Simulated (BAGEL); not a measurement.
# AlH5Se (SMILES [AlH3-][SeH2+]) at HF/aug-cc-pVDZ (density fitting with qzvpp-jkfit)

What is the energy change on altering one bond length of AlH5Se at HF/aug-cc-pVDZ (density fitting with qzvpp-jkfit)? 

Program for the calculation: BAGEL 1.2.2.

2 further runs of the same task are left out: 1 that didn't finish, 1 set aside as unsound or not needed.

## Step 1: The structure to begin with

AlH5Se has 7 atoms, charge 0, and is taken as a singlet. As SMILES, `[AlH3-][SeH2+]`. The coordinates come from a PBE0-D4/def2-TZVP relaxation.

Bond lengths: Al1–Se2 2.668 Å, Al1–H3 1.596 Å, Al1–H4 1.596 Å, Al1–H5 1.595 Å, Se2–H6 1.469 Å, Se2–H7 1.469 Å. Angles: Al1–Se2–H6 97.2°, Al1–Se2–H7 97.1°, Se2–Al1–H3 94.9°, Se2–Al1–H4 94.8°, Se2–Al1–H5 99.4°, H6–Se2–H7 91.6°, H3–Al1–H4 118.8°, H3–Al1–H5 118.8°, H4–Al1–H5 118.8°.

## Step 2: A single-point energy at HF/aug-cc-pVDZ (density fitting with qzvpp-jkfit)

Input file calc.json:

```json
{ "bagel": [

{
  "title": "molecule",
  "basis": "aug-cc-pvdz.json",
  "df_basis": "qzvpp-jkfit",
  "angstrom": "true",
  "geometry": [
    { "atom": "Al", "xyz": [   -0.744200,   -0.592000,   -0.660600 ] },
    { "atom": "Se", "xyz": [    0.804900,    0.318800,    1.311000 ] },
    { "atom": "H", "xyz": [   -0.120900,   -2.061200,   -0.657100 ] },
    { "atom": "H", "xyz": [   -2.114600,   -0.336300,    0.116400 ] },
    { "atom": "H", "xyz": [   -0.317400,    0.420400,   -1.817200 ] },
    { "atom": "H", "xyz": [    2.044900,    0.436200,    0.531900 ] },
    { "atom": "H", "xyz": [    0.508400,    1.746200,    1.129900 ] }
  ]
},
{ "title": "hf", "charge": 0 },
{ "title": "print", "file": "orbitals.molden", "orbitals": "true" }

]}
```

The basis set aug-cc-pVDZ is read from a file made from the Basis Set Exchange's data (not shown).

The run is started by

```bash
BAGEL_NUM_THREADS=1 BAGEL calc.json > calc.out
```

Output:

```text
* using 1 threads per process

  ===============================================================
  ===============================================================

  *** Geometry ***

  { "atom" : "Al", "xyz" : [     -1.406334,     -1.118718,     -1.248353 ] },
  { "atom" : "Se", "xyz" : [      1.521041,      0.602445,      2.477431 ] },
  { "atom" : "H", "xyz" : [     -0.228468,     -3.895103,     -1.241739 ] },
  { "atom" : "H", "xyz" : [     -3.996015,     -0.635515,      0.219964 ] },
  { "atom" : "H", "xyz" : [     -0.599799,      0.794441,     -3.434010 ] },
  { "atom" : "H", "xyz" : [      3.864301,      0.824299,      1.005145 ] },
  { "atom" : "H", "xyz" : [      0.960737,      3.299840,      2.135202 ] },

  Number of auxiliary basis functions:      484

  Since a DF basis is specified, we compute 2- and 3-index integrals:
    o Being stored without compression. Storage requirement is 0.045 GB

  Number of basis functions:      108
  Number of electrons      :       52

    * METHOD: MOLECULE                             0.25

  *** RHF ***

  === Nuclear Repulsion ===
   147.6762542927

      * DIIS with orbital gradients will be used.

  === RHF iteration (aug-cc-pvdz.json) ===
      0      -2644.54520996          0.00977001           0.09
      1      -2644.61126221          0.00287125           0.09
      2      -2644.61656031          0.00091111           0.09
      3      -2644.61729833          0.00016440           0.10
      4      -2644.61732508          0.00004310           0.09
      5      -2644.61732691          0.00001127           0.09
      6      -2644.61732704          0.00000206           0.09
      7      -2644.61732704          0.00000052           0.09
      8      -2644.61732704          0.00000012           0.09
      9      -2644.61732704          0.00000003           0.08
     10      -2644.61732704          0.00000001           0.08
    * SCF iteration converged.

    * Permanent dipole moment:
           (   -0.944401,    -0.752973,    -0.767819) a.u.

    * METHOD: HF                                   1.22

    * METHOD: PRINT                                0.02

  ===============================================================
```

It took 1.9 s on 1 thread of Arm Neoverse V2, shared host; peak memory 0.14 GiB.

## Step 3: The distorted shape at the same level

Input file input.json:

```json
{ "bagel": [

{
  "title": "molecule",
  "basis": "aug-cc-pvdz.json",
  "df_basis": "qzvpp-jkfit",
  "angstrom": true,
  "geometry": [
    { "atom": "Al", "xyz": [      -1.736237,      -0.685923,      -0.037297 ] },
    { "atom": "Se", "xyz": [      -0.187137,       0.224877,       1.934303 ] },
    { "atom": "H", "xyz": [      -1.112937,      -2.155123,      -0.033797 ] },
    { "atom": "H", "xyz": [      -3.106637,      -0.430223,       0.739703 ] },
    { "atom": "H", "xyz": [      -1.309437,       0.326477,      -1.193897 ] },
    { "atom": "H", "xyz": [       2.044900,       0.436200,       0.531900 ] },
    { "atom": "H", "xyz": [      -0.483637,       1.652277,       1.753203 ] }
  ]
},

{
  "title": "hf",
  "charge": 0
},

{
  "title": "print",
  "file": "orbitals.molden",
  "orbitals": true
}

]}
```

The basis set aug-cc-pVDZ is read from a file made from the Basis Set Exchange's data (not shown).

The run is started by

```bash
BAGEL_NUM_THREADS=1 BAGEL input.json > input.out
```

Output:

```text
* using 1 threads per process

  ===============================================================
  ===============================================================

  *** Geometry ***

  { "atom" : "Al", "xyz" : [     -3.281012,     -1.296207,     -0.070481 ] },
  { "atom" : "Se", "xyz" : [     -0.353638,      0.424956,      3.655303 ] },
  { "atom" : "H", "xyz" : [     -2.103146,     -4.072592,     -0.063867 ] },
  { "atom" : "H", "xyz" : [     -5.870693,     -0.813004,      1.397836 ] },
  { "atom" : "H", "xyz" : [     -2.474477,      0.616952,     -2.256138 ] },
  { "atom" : "H", "xyz" : [      3.864301,      0.824299,      1.005145 ] },
  { "atom" : "H", "xyz" : [     -0.913941,      3.122351,      3.313074 ] },

  Number of auxiliary basis functions:      484

  Since a DF basis is specified, we compute 2- and 3-index integrals:
    o Being stored without compression. Storage requirement is 0.045 GB

  Number of basis functions:      108
  Number of electrons      :       52

    * METHOD: MOLECULE                             0.29

  *** RHF ***

  === Nuclear Repulsion ===
   141.6690875400

      * DIIS with orbital gradients will be used.

  === RHF iteration (aug-cc-pvdz.json) ===
      0      -2644.32499361          0.01170904           0.09
      1      -2644.42602471          0.00701410           0.09
      2      -2644.46036157          0.00155098           0.09
      3      -2644.46316093          0.00047045           0.09
      4      -2644.46344268          0.00010475           0.15
      5      -2644.46345982          0.00002525           0.09
      6      -2644.46346096          0.00000518           0.09
      7      -2644.46346101          0.00000237           0.09
      8      -2644.46346103          0.00000097           0.09
      9      -2644.46346103          0.00000050           0.09
     10      -2644.46346103          0.00000029           0.09
     11      -2644.46346103          0.00000015           0.09
     12      -2644.46346103          0.00000006           0.09
     13      -2644.46346103          0.00000002           0.09
     14      -2644.46346103          0.00000001           0.09
    * SCF iteration converged.

    * Permanent dipole moment:
           (   -0.933836,    -0.760030,    -0.702625) a.u.

    * METHOD: HF                                   1.64

    * METHOD: PRINT                                0.02

  ===============================================================
```

Run time: 2.3 s. Hardware: 1 thread of Arm Neoverse V2, shared host; peak memory 0.15 GiB.

## Step 4: Outcome

At HF/aug-cc-pVDZ (density fitting with qzvpp-jkfit):

| quantity | value |
| --- | --- |
| first shape: total energy | -2644.61733 Eh |
| first shape: dipole moment | 3.64 D |
| first shape: HOMO energy | -10.93 eV |
| first shape: LUMO energy | 0.65 eV |
| first shape: HOMO–LUMO gap | 11.58 eV |
| distorted shape: total energy | -2644.46346 Eh |
| distorted shape: dipole moment | 3.54 D |
| distorted shape: HOMO energy | -10.56 eV |
| distorted shape: LUMO energy | -2.57 eV |
| distorted shape: HOMO–LUMO gap | 7.99 eV |
| energy change with the Se2–H6 bond stretched from 1.469 to 2.645 Å | 4.187 eV |

**Reading.** One bond (distorted shape) is far stretched, which a spin-restricted single reference describes badly; a broken-symmetry solution may lie lower. With the Se2–H6 bond stretched from 1.469 to 2.645 Å the energy rises by 4.19 eV (404 kJ/mol). The first shape isn't relaxed at this level, so the change isn't measured from a minimum. A restricted reference can't describe the breaking bond well at this length.
